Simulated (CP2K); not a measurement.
# CH3BOS2 (SMILES O=CBSS): AM1

What is the energy difference between two shapes of CH3BOS2 at AM1? 

The results are computed with CP2K 2026.2.

1 further run of the same task is left out (it didn't finish).

## Step 1: Starting point

CH3BOS2 has 8 atoms, charge 0, and is taken as a singlet. As SMILES, `O=CBSS`. The shape comes from a force field and isn't a relaxed structure. This is one conformer, not always the lowest.

Bond lengths: O1–C2 1.246 Å, C2–B3 1.576 Å, B3–S4 1.846 Å, S4–S5 2.193 Å, C2–H6 1.101 Å, B3–H7 1.192 Å, S5–H8 1.398 Å. Angles: O1–C2–B3 120.1°, C2–B3–S4 121.4°, B3–S4–S5 90.1°, O1–C2–H6 120.4°, B3–C2–H6 119.4°, C2–B3–H7 118.2°, S4–B3–H7 119.9°, S4–S5–H8 91.3°.

## Step 2: Energy and forces at AM1

Contents of molecule.xyz:

```xyz
8

O      0.339500    -0.610800     1.781200
C      0.658600     0.406900     1.137500
B      0.680500     0.371800    -0.437700
S      0.282600    -1.170500    -1.370800
S     -1.814900    -0.548100    -1.516200
H      0.958300     1.327000     1.662100
H      1.100600     1.325400    -1.017300
H     -2.113000    -1.158900    -0.294500
```

Contents of job.inp:

```
&GLOBAL
  PROJECT job
  RUN_TYPE ENERGY_FORCE
  PRINT_LEVEL MEDIUM
&END

&FORCE_EVAL
  METHOD QS
  &DFT
    CHARGE 0
    MULTIPLICITY 1
    &QS
      METHOD AM1
      EPS_DEFAULT 1.0E-10
      &SE
        &COULOMB
          CUTOFF [angstrom] 50
          RC_RANGE [angstrom] 0
        &END
        &EXCHANGE
          CUTOFF [angstrom] 50
          RC_RANGE [angstrom] 0
        &END
      &END
    &END
    &POISSON
      PERIODIC NONE
      POISSON_SOLVER ANALYTIC
    &END
    &SCF
      SCF_GUESS ATOMIC
      EPS_SCF 1.0E-07
      MAX_SCF 40
      &OT ON
        MINIMIZER DIIS
        PRECONDITIONER FULL_ALL
      &END
      &OUTER_SCF
        EPS_SCF 1.0E-07
        MAX_SCF 10
      &END
    &END
    &PRINT
      &MOMENTS
        PERIODIC F
        REFERENCE COM
        MAX_MOMENT 1
      &END
      &MO_CUBES
        NLUMO 1
        NHOMO -1
        WRITE_CUBE F
      &END
      &HIRSHFELD OFF
      &END
    &END
  &END
  &SUBSYS
    &CELL
      ABC [angstrom] 13.2 12.5 13.3
      PERIODIC NONE
    &END
    &TOPOLOGY
      COORD_FILE_NAME molecule.xyz
      COORD_FILE_FORMAT XYZ
      &CENTER_COORDINATES
      &END
    &END
  &END
  &PRINT
    &FORCES ON
    &END
  &END
&END
```

Command:

```
$ OMP_NUM_THREADS=1 cp2k.psmp -i job.inp > job.out 2>&1
```

The log of the run:

```text
CP2K| version string:                                       CP2K version 2026.2
[...]
 GLOBAL| Method name                                                        CP2K
[...]
 GLOBAL| Run type                                                   ENERGY_FORCE
[...]
                             - Atoms:                                          8
[...]
                             - Spherical basis functions:                     23
[...]
 Number of electrons:                                                         28
[...]
     1 OT DIIS     0.15E+00    0.0     0.35597932       -30.3098013619 -3.03E+01
[...]
    13 OT DIIS     0.15E+00    0.0     0.00000008       -34.7963611831 -6.75E-13
  *** SCF run converged in    13 steps ***
  Core-core repulsion energy [eV]:                           1698.49652593927294
  Core Hamiltonian energy [eV]:                             -1513.11239140343514
  Two-electron integral energy [eV]:                        -2264.48255100264169
  Electronic energy [eV]:                                   -2645.35366690475576
  Total energy [eV]:                                         -946.85714096548293
  Atomic reference energy [eV]:                               946.70078987210502
  Heat of formation [kcal/mol]:                                -3.60554215307938
[...]
 SE_DIPOLE| Moment [Debye]         -0.06509218      -2.49494184      -0.95562947
 SE_DIPOLE| Derivative [a.u.]       0.00000000       0.00000000       0.00000000
 *** WARNING in qs_scf_post_se.F:140 :: Printing of MO cube files not ***
 *** implemented for Semi-Empirical method.                           ***
 ENERGY| Total FORCE_EVAL ( QS ) energy [hartree]            -34.796361183129271
 FORCES| Atomic forces [hartree/bohr]
 FORCES|   Atom     x               y               z               |f|
 FORCES|      1  7.64186253E-03  2.75196512E-02 -1.47046795E-02   3.21240854E-02
 FORCES|      2 -1.44385565E-02 -3.67441266E-02  2.69296734E-03   3.95708836E-02
 FORCES|      3  5.32719271E-03 -1.41757192E-02  4.97043786E-03   1.59384833E-02
 FORCES|      4 -1.02583848E-02  2.39602918E-02  4.65790527E-03   2.64768979E-02
 FORCES|      5  1.61965811E-02 -1.35612509E-02  2.23083815E-02   3.07229662E-02
 FORCES|      6  2.18404603E-03  5.80472392E-03 -2.60131780E-03   6.72545397E-03
 FORCES|      7 -4.04988651E-03 -6.60239750E-04 -6.92999188E-04   4.16145950E-03
 FORCES|      8 -2.60285451E-03  7.85666952E-03 -1.66306955E-02   1.85763866E-02
 FORCES| Sum    -9.15933995E-16  1.11022302E-15 -9.43689571E-16
 FORCES| Total atomic force                                       1.72106951E-15
[...]
```

Wall time 1 s (1 thread of Arm Neoverse N1, shared host); peak memory 0.14 GiB.

## Step 3: The distorted shape at the same level

Contents of molecule.xyz:

```xyz
8

O      0.341760    -0.670317     1.706045
C      0.535871     0.283457     1.257508
B      0.743817     0.351414    -0.492563
S      0.202303    -1.186389    -1.284494
S     -1.818708    -0.527265    -1.455371
H      0.863474     1.374885     1.583402
H      1.076209     1.223569    -1.057995
H     -2.024001    -1.051110    -0.150255
```

Contents of job.inp:

```
&FORCE_EVAL
   METHOD Quickstep
   &DFT
      ! Quickstep
      &QS
         METHOD AM1
         EPS_DEFAULT 1.0E-10
         &SE
            &COULOMB
               CUTOFF [angstrom] 50
               RC_RANGE [angstrom] 0
            &END
            &EXCHANGE
               CUTOFF [angstrom] 50
               RC_RANGE [angstrom] 0
            &END
         &END
      &END
      &POISSON
         PERIODIC NONE
         POISSON_SOLVER ANALYTIC
      &END
      ! SCF settings
      &SCF
         SCF_GUESS ATOMIC
         EPS_SCF 1.0E-07
         MAX_SCF 40
         &OT
            MINIMIZER DIIS
            PRECONDITIONER FULL_ALL
         &END
         &OUTER_SCF
            EPS_SCF 1.0E-07
            MAX_SCF 10
         &END
      &END
      ! extra output
      &PRINT
         &MOMENTS
            PERIODIC F
            REFERENCE COM
            MAX_MOMENT 1
         &END
         &MO_CUBES
            NLUMO 1
            NHOMO -1
            WRITE_CUBE F
         &END
         &HIRSHFELD OFF
         &END
      &END
   &END
   ! structure
   &SUBSYS
      &CELL
         ABC 13.1 12.6 13.2
         PERIODIC NONE
      &END
      &TOPOLOGY
         COORD_FILE_NAME molecule.xyz
         COORD_FILE_FORMAT XYZ
         &CENTER_COORDINATES
         &END
      &END
   &END
   ! extra output
   &PRINT
      &FORCES ON
      &END
   &END
&END

&GLOBAL
   PROJECT job
   RUN_TYPE ENERGY_FORCE
   PRINT_LEVEL MEDIUM
&END
```

Command:

```
$ OMP_NUM_THREADS=1 cp2k.psmp -i job.inp -o job.out
```

The log of the run:

```text
CP2K| version string:                                       CP2K version 2026.2
[...]
 GLOBAL| Method name                                                        CP2K
[...]
 GLOBAL| Run type                                                   ENERGY_FORCE
[...]
                             - Atoms:                                          8
[...]
                             - Spherical basis functions:                     23
[...]
 Number of electrons:                                                         28
[...]
     1 OT DIIS     0.15E+00    0.0     0.36496489       -29.9534301102 -3.00E+01
[...]
    29 OT DIIS     0.15E+00    0.0     0.00000006       -34.7061637682 -2.23E-12
  *** SCF run converged in    29 steps ***
  Core-core repulsion energy [eV]:                           1741.58118521269762
  Core Hamiltonian energy [eV]:                             -1512.83715944930282
  Two-electron integral energy [eV]:                        -2346.29354049684889
  Electronic energy [eV]:                                   -2685.98392969772704
  Total energy [eV]:                                         -944.40274448502942
  Atomic reference energy [eV]:                               946.70078987210502
  Heat of formation [kcal/mol]:                                52.99418976725172
[...]
 SE_DIPOLE| Moment [Debye]         -0.20685338      -2.53540867      -2.14931421
 SE_DIPOLE| Derivative [a.u.]       0.00000000       0.00000000       0.00000000
 *** WARNING in qs_scf_post_se.F:140 :: Printing of MO cube files not ***
 *** implemented for Semi-Empirical method.                           ***
 ENERGY| Total FORCE_EVAL ( QS ) energy [hartree]            -34.706163768201385
 FORCES| Atomic forces [hartree/bohr]
 FORCES|   Atom     x               y               z               |f|
 FORCES|      1 -8.14636810E-02 -3.56520692E-01  1.90297548E-01   4.12257798E-01
 FORCES|      2  1.14156420E-01  3.97730357E-01 -2.54565694E-01   4.85823854E-01
 FORCES|      3 -4.43488922E-02 -6.21762720E-02  1.06718275E-01   1.31230725E-01
 FORCES|      4  5.34755782E-03 -9.13148590E-04 -1.40088603E-02   1.50225957E-02
 FORCES|      5  5.79952443E-03 -1.07829742E-02  2.88092997E-02   3.13030792E-02
 FORCES|      6 -1.73706282E-02 -3.61714160E-02  1.58692234E-04   4.01264905E-02
 FORCES|      7  2.56606990E-02  5.92730335E-02 -3.59593760E-02   7.39245609E-02
 FORCES|      8 -7.78099968E-03  9.56111231E-03 -2.14498842E-02   2.47397728E-02
 FORCES| Sum    -7.91033905E-16 -2.77555756E-17 -1.22124533E-15
 FORCES| Total atomic force                                       1.45531617E-15
[...]
```

It took 1.2 s on 1 thread of Arm Neoverse N1, shared host; peak memory 0.14 GiB.

## Step 4: What came out

Level: AM1.

| quantity | value |
| --- | --- |
| first shape: total energy | -34.79636 Eh |
| first shape: dipole moment | 2.67 D |
| first shape: heat of formation at this unrelaxed shape | -3.6 kcal/mol |
| first shape: largest force on an atom | 2.035 eV/Å |
| distorted shape: total energy | -34.70616 Eh |
| distorted shape: dipole moment | 3.33 D |
| distorted shape: heat of formation at this unrelaxed shape | 53.0 kcal/mol |
| distorted shape: largest force on an atom | 24.982 eV/Å |
| energy change with the atoms displaced | 2.454 eV |

What this shows: With the atoms displaced the energy rises by 2.45 eV (237 kJ/mol). The first shape isn't relaxed at this level, so the change isn't measured from a minimum. The largest force (first shape) is 2.03 eV/Å: the shape isn't a stationary point for this species at this level.
